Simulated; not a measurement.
# BaS (zincblende): a single-point run

The task is a single-point run on BaS (zincblende). The structure is shown as the input types it.

Method: DFT PBEsol, scalar-relativistic, plane waves, PAW.

### 1 Starting point

The structure is cubic, space group F-43m (No. 216). The conventional cell has a = 6.937 Å, b = 6.937 Å, c = 6.937 Å, α = 90.00°, β = 90.00°, γ = 90.00°. Around Ba (site symmetry -43m) lie 4 S at 3.00 Å. S (site symmetry -43m) is surrounded by 4 Ba at 3.00 Å.

As a file:

```
Ba S
1.0
     0.00000    3.46870    3.46870
     3.46870    0.00000    3.46870
     3.46870    3.46870    0.00000
Ba S
1 1
Cartesian
  0.0000 0.0000 0.0000
  1.7344 1.7344 1.7344
```

### 2 Running it

input.yaml reads:

```yaml
crystal:
  lattice:
    - [0.0, 3.4687019119, 3.4687019119]
    - [3.4687019119, 0.0, 3.4687019119]
    - [3.4687019119, 3.4687019119, 0.0]
  atoms:
    - { symbol: Ba, position: [0.0, 0.0, 0.0], spin: 2.0 }
    - { symbol: S, position: [0.25, 0.25, 0.25] }
basis:
  ecutwfc: 420
  ecutrho_ratio: 4
kpoints:
  mp_grid: { grid: [8, 8, 8] }
hamiltonian:
  xc: pbesol
scf:
  occupations: { method: gaussian, width: 0.05 }
  max_iter: 75
output:
  forces: true
  stress: true
```

Command:

```console
dft run input.yaml --threads 4 --pin off --max-ram 4096MiB --backend cpu --events-out ev --progress --plain --runs-dir out
```

Q: Will this input give a usable result? If not, why, and what should change?

The run ended at the input check. The line that matters: «inconsistent input (magnetization.spin_polarized): false but per-atom `spin:`, `per_species`, `initial_magnetization`, `magnetic_field`, or `spin_locking` is set»

Moments need two spin channels, and the input asks for one.

Remedy: make the spin settings agree.

Run time: the run behind this (2 atoms in its input) lasted 0.02 s of wall time on 4 threads (processor not recorded). The program was a development build.
